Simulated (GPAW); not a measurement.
The system is NiMoIrPdW.

```
Ni Mo Pd Ir W
1.0
     2.76078    0.00000    0.00000
    -1.38039    2.39090    0.00000
     0.00000    0.00000   11.34051
Ni Mo Pd Ir W
1 1 1 1 1
Direct
  0.00000 0.00000 0.70917
  0.66667 0.33333 0.29425
  0.66667 0.33333 0.89901
  0.00000 0.00000 0.10604
  0.66667 0.33333 0.52921
```

The cell was built by a generator and needn't be a form met in nature.

| Quantity | Value |
| --- | --- |
| Program | GPAW 26.7.0 |
| Task | relaxation of cell and atoms |
| Functional | PBEsol |
| Potentials or basis | PAW data sets generated in the run's folder for this functional |
| Cutoff | 600 eV |
| Basis | pw |
| k mesh | 8 × 8 × 2 |
| Occupations | fermi-dirac, width 0.05 eV |
| Spin | collinear spin, ferromagnetic start |
| Starting moments | [1.0, 1.0, 0.0, 0.6, 0.0] μB |

At the start: pressure -8.8 GPa; volume 14.97 Å³/atom.

How do energy, volume and symmetry change on relaxing?

Over 9 steps the energy falls by 16.9 meV/atom and the volume is 14.40 Å³/atom (-3.8 %); space group P3m1 (No. 156, to 0.05 Å); moment 0.00 μB per cell.

The path:
| step | energy change (eV) | largest force (eV/Å) | pressure (GPa) | volume (Å³) |
| --- | --- | --- | --- | --- |
| 1 | 0.0000 | 0.1847 | -8.78 | 74.86 |
| 2 | -0.0269 | 0.1926 | -7.24 | 74.33 |
| 3 | -0.0817 | 0.1949 | 0.56 | 71.94 |
| 4 | -0.0828 | 0.1474 | 0.09 | 72.05 |
| 5 | -0.0840 | 0.0544 | -0.19 | 72.08 |
| 6 | -0.0842 | 0.0527 | -0.10 | 72.04 |
| 7 | -0.0844 | 0.0440 | 0.02 | 72.00 |
| 8 | -0.0844 | 0.0250 | 0.08 | 71.99 |
| 9 | -0.0844 | 0.0116 | 0.06 | 72.00 |

Final structure:
```xyz
5
Lattice="2.7256 0.0000 0.0000 -1.3628 2.3604 0.0000 0.0000 0.0000 11.1911" Properties=species:S:1:pos:R:3 pbc="T T T"
Ni    0.0000    0.0000    7.9550
Mo    1.3628    0.7868    3.2956
Pd    1.3628    0.7868   10.0585
Ir    0.0000    0.0000    1.1596
W     1.3628    0.7868    5.9305
```

Caveat: each step starts from the last one's moments, so a moment once lost doesn't come back; the stock nickel data set gives pressures a few GPa off other programs; the real-space grid changes only in steps as the cell moves.

The PBEsol cell relaxation behind this (5 atoms in its input) took 3.7 min (wall time) on 8 MPI ranks of AMD EPYC 7R43 (Zen 3). The host was shared with other jobs.
